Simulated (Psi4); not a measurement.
# B3LYP/6-31G(d) (Cartesian functions) run of B2O2 (diboron dioxide)

What is the vertical electron affinity of B2O2 (diboron dioxide) at B3LYP/6-31G* (Cartesian functions)? 

The calculation is run with Psi4 1.11.

8 further runs of the same task are left out: 6 that didn't finish, 2 set aside as unsound or not needed.

### 1 Starting point

B2O2: 4 atoms, total charge 0, spin state singlet. As SMILES, `O=BB=O`. The coordinates come from a PBE0-D4/def2-TZVP relaxation.

Bond lengths: O1–B2 1.197 Å, B2–B3 1.640 Å, B3–O4 1.197 Å. Angles: O1–B2–B3 180.0°, B2–B3–O4 180.0°.

### 2 Energy and forces at B3LYP/6-31G(d) (Cartesian functions)

Input file run.py:

```python
import psi4

psi4.set_memory('2200 MB')
psi4.set_num_threads(1)
psi4.set_output_file('run.log', False)

molecule = psi4.geometry("""
0 1
O     -0.743090     0.459760     1.817650
B     -0.302300     0.187070     0.739120
B      0.302150    -0.186920    -0.739220
O      0.743230    -0.459920    -1.817550
symmetry c1
no_reorient
no_com
""")

psi4.set_options({
    'reference': 'rks',
    'puream': False,
    'e_convergence': 1e-09,
    'd_convergence': 1e-08,
    'scf_type': 'pk',
    'dft_radial_points': 99,
    'dft_spherical_points': 590,
})

energy_value = psi4.gradient('b3lyp/6-31G*')
print('gradient / Eh bohr^-1')
print(energy_value.np.round(6))
```

Run with:

```bash
$ python run.py
```

run.log:

```text
[...]
  Running in c1 symmetry.
[...]
  Nuclear repulsion =   66.762222931000380
[...]
  Multiplicity = 1
[...]
  Nalpha       = 13
  Nbeta        = 13
[...]
    Number of basis functions: 60
[...]
   @RKS iter   1:  -199.90151145277292   -5.71715e-01   1.55450e-02 ADIIS/DIIS
[...]
   @RKS iter  10:  -200.23827957455023   -5.71276e-12   5.79329e-09 DIIS
[...]
    Orbital Energies [Eh]
    ---------------------
    Doubly Occupied:
       1A    -19.190825     2A    -19.190817     3A     -6.824622
       4A     -6.824148     5A     -1.020477     6A     -1.020201
       7A     -0.530846     8A     -0.449171     9A     -0.435926
      10A     -0.401934    11A     -0.401934    12A     -0.380885
      13A     -0.380885
[...]
  @RKS Final Energy:  -200.23827957455023
   => Energetics <=
    Nuclear Repulsion Energy =             66.7622229310003803
    One-Electron Energy =                -405.1929649917585721
    Two-Electron Energy =                 158.6345591892144000
    DFT Exchange-Correlation Energy =     -20.4420967030064666
    Empirical Dispersion Energy =           0.0000000000000000
    VV10 Nonlocal Energy =                  0.0000000000000000
    Total Energy =                       -200.2382795745502335
[...]
 Multipole Moments:
 ------------------------------------------------------------------------------------
     Multipole            Electronic (a.u.)      Nuclear  (a.u.)        Total (a.u.)
 ------------------------------------------------------------------------------------
 L = 1.  Multiply by 2.5417464519 to convert [e a0] to [Debye]
 Dipole X            :         -0.0009194            0.0006992           -0.0002202
 Dipole Y            :          0.0012371           -0.0010016            0.0002356
 Dipole Z            :         -0.0007205            0.0005669           -0.0001535
 Magnitude           :                                                    0.0003571
[...]
  -Total Gradient:
     Atom            X                  Y                   Z
    ------   -----------------  -----------------  -----------------
       1        0.005338770150    -0.003303401350    -0.013053010523
       2       -0.005469913310     0.003383430059     0.013373358202
       3        0.005469086617    -0.003381703728    -0.013379797088
       4       -0.005337964846     0.003301697859     0.013059434827
[...]
```

The script printed:

```text
gradient / Eh bohr^-1
[[ 0.005339 -0.003303 -0.013053]
 [-0.00547   0.003383  0.013373]
 [ 0.005469 -0.003382 -0.01338 ]
 [-0.005338  0.003302  0.013059]]
```

Run time: 15 s. Hardware: 1 thread of Intel Xeon at 2.50GHz (Skylake/Cascade Lake), shared host; peak memory 0.56 GiB.

### 3 The doublet anion: a single-point energy at UB3LYP/6-31G(d) (Cartesian functions)

Input file job.py:

```python
import psi4

psi4.set_memory('2200 MB')
psi4.set_num_threads(1)
psi4.set_output_file('output.dat', False)

m = psi4.geometry("""
-1 2
O     -0.743090     0.459760     1.817650
B     -0.302300     0.187070     0.739120
B      0.302150    -0.186920    -0.739220
O      0.743230    -0.459920    -1.817550
symmetry c1
""")

psi4.set_options({
    'basis': '6-31G*',
    'reference': 'uks',
    'puream': False,
    'e_convergence': 1e-09,
    'd_convergence': 1e-08,
    'scf_type': 'pk',
    'dft_radial_points': 99,
    'dft_spherical_points': 590,
    'maxiter': 100,
})

E, wfn = psi4.energy('B3LYP', return_wfn=True)
psi4.oeprop(wfn, 'MULLIKEN_CHARGES', 'LOWDIN_CHARGES', 'MAYER_INDICES')
print(f'total energy {E:.8f} hartree = {E * 27.211386:.5f} eV')
for k, v in sorted(psi4.core.scalar_variables().items()):
    print(f'{k:45s} {v:18.10f}')
```

Run with:

```bash
$ python job.py
```

output.dat, cut to the lines that bear on the results:

```text
[...]
  Running in c1 symmetry.
[...]
  Nuclear repulsion =   66.762222931000380
[...]
  Multiplicity = 2
[...]
  Nalpha       = 14
  Nbeta        = 13
[...]
    Number of basis functions: 60
[...]
   @UKS iter   1:  -199.84131330152294   -5.11517e-01   1.63132e-02 DIIS/ADIIS
[...]
   @UKS iter  12:  -200.21914059784908   -5.99698e-12   3.26740e-09 DIIS
[...]
   @S^2 Observed:                7.513552644E-01
[...]
  @UKS Final Energy:  -200.21914059784908
   => Energetics <=
    Nuclear Repulsion Energy =             66.7622229310003803
    One-Electron Energy =                -412.3680122980661054
    Two-Electron Energy =                 166.1068913057338818
    DFT Exchange-Correlation Energy =     -20.7202425365172545
    Empirical Dispersion Energy =           0.0000000000000000
    VV10 Nonlocal Energy =                  0.0000000000000000
    Total Energy =                       -200.2191405978490764
[...]
 Multipole Moments:
 ------------------------------------------------------------------------------------
     Multipole            Electronic (a.u.)      Nuclear  (a.u.)        Total (a.u.)
 ------------------------------------------------------------------------------------
 L = 1.  Multiply by 2.5417464519 to convert [e a0] to [Debye]
 Dipole X            :         -0.0002839            0.0001644           -0.0001195
 Dipole Y            :          0.0003019           -0.0001757            0.0001262
 Dipole Z            :         -0.0002019            0.0001134           -0.0000886
 Magnitude           :                                                    0.0001951
[...]
  Mulliken Charges: (a.u.)
   Center  Symbol    Alpha    Beta     Spin     Total
       1     O     4.26930  4.13338  0.13592 -0.40268
       2     B     2.73070  2.36662  0.36409 -0.09732
       3     B     2.73070  2.36662  0.36408 -0.09732
       4     O     4.26929  4.13338  0.13592 -0.40267
   Total alpha = 14.00000, Total beta = 13.00000, Total charge = -1.00000
  Lowdin Charges: (a.u.)
   Center  Symbol    Alpha    Beta     Spin     Total
       1     O     4.20205  4.04782  0.15423 -0.24987
       2     B     2.79795  2.45218  0.34578 -0.25013
[...]
```

The script printed:

```text
total energy -200.21914060 hartree = -5448.24032 eV
CURRENT ENERGY                                   -200.2191405978
CURRENT REFERENCE ENERGY                         -200.2191405978
DD SOLVATION ENERGY                                 0.0000000000
DFT FUNCTIONAL TOTAL ENERGY                      -200.2191405978
DFT TOTAL ENERGY                                 -200.2191405978
DFT VV10 ENERGY                                     0.0000000000
DFT XC ENERGY                                     -20.7202425365
GRID ELECTRONS ALPHA                               13.9999999726
GRID ELECTRONS BETA                                12.9999999704
GRID ELECTRONS TOTAL                               26.9999999430
NUCLEAR REPULSION ENERGY                           66.7622229310
ONE-ELECTRON ENERGY                              -412.3680122981
PCM POLARIZATION ENERGY                             0.0000000000
PE ENERGY                                           0.0000000000
SCF ITERATION ENERGY                             -200.2191405978
SCF ITERATIONS                                     12.0000000000
SCF TOTAL ENERGY                                 -200.2191405978
TWO-ELECTRON ENERGY                               166.1068913057
XC GRID RADIAL POINTS                              99.0000000000
XC GRID SPHERICAL POINTS                          590.0000000000
XC GRID TOTAL POINTS                           219022.0000000000
```

Run time: 19 s. Hardware: 1 thread of Intel Xeon at 2.50GHz (Skylake/Cascade Lake), shared host; peak memory 0.56 GiB.

### 4 Results

Level: B3LYP/6-31G* (Cartesian functions).

| quantity | value |
| --- | --- |
| singlet B2O2: total energy | -200.23828 Eh |
| singlet B2O2: dipole moment | 0.00 D |
| singlet B2O2: HOMO energy | -10.36 eV |
| singlet B2O2: LUMO energy | -2.20 eV |
| singlet B2O2: HOMO–LUMO gap | 8.17 eV |
| singlet B2O2: largest force on an atom | 0.763 eV/Å |
| doublet anion: total energy | -200.21914 Eh |
| doublet anion: HOMO energy (highest over α and β) | 3.26 eV |
| doublet anion: LUMO energy (lowest over α and β) | 5.02 eV |
| doublet anion: ⟨S²⟩ | 0.751 |
| vertical electron affinity (to the doublet anion) | -0.521 eV |

The anion lies 0.52 eV (50.2 kJ/mol) above the neutral: the electron isn't bound at this level, and such a value depends on the basis. Without diffuse functions anions come out too high. The largest force (singlet B2O2) is 0.76 eV/Å: the shape isn't a stationary point for this species at this level. The HOMO (doublet anion) lies at positive energy, 3.26 eV; only total energies tell whether the electron is bound.
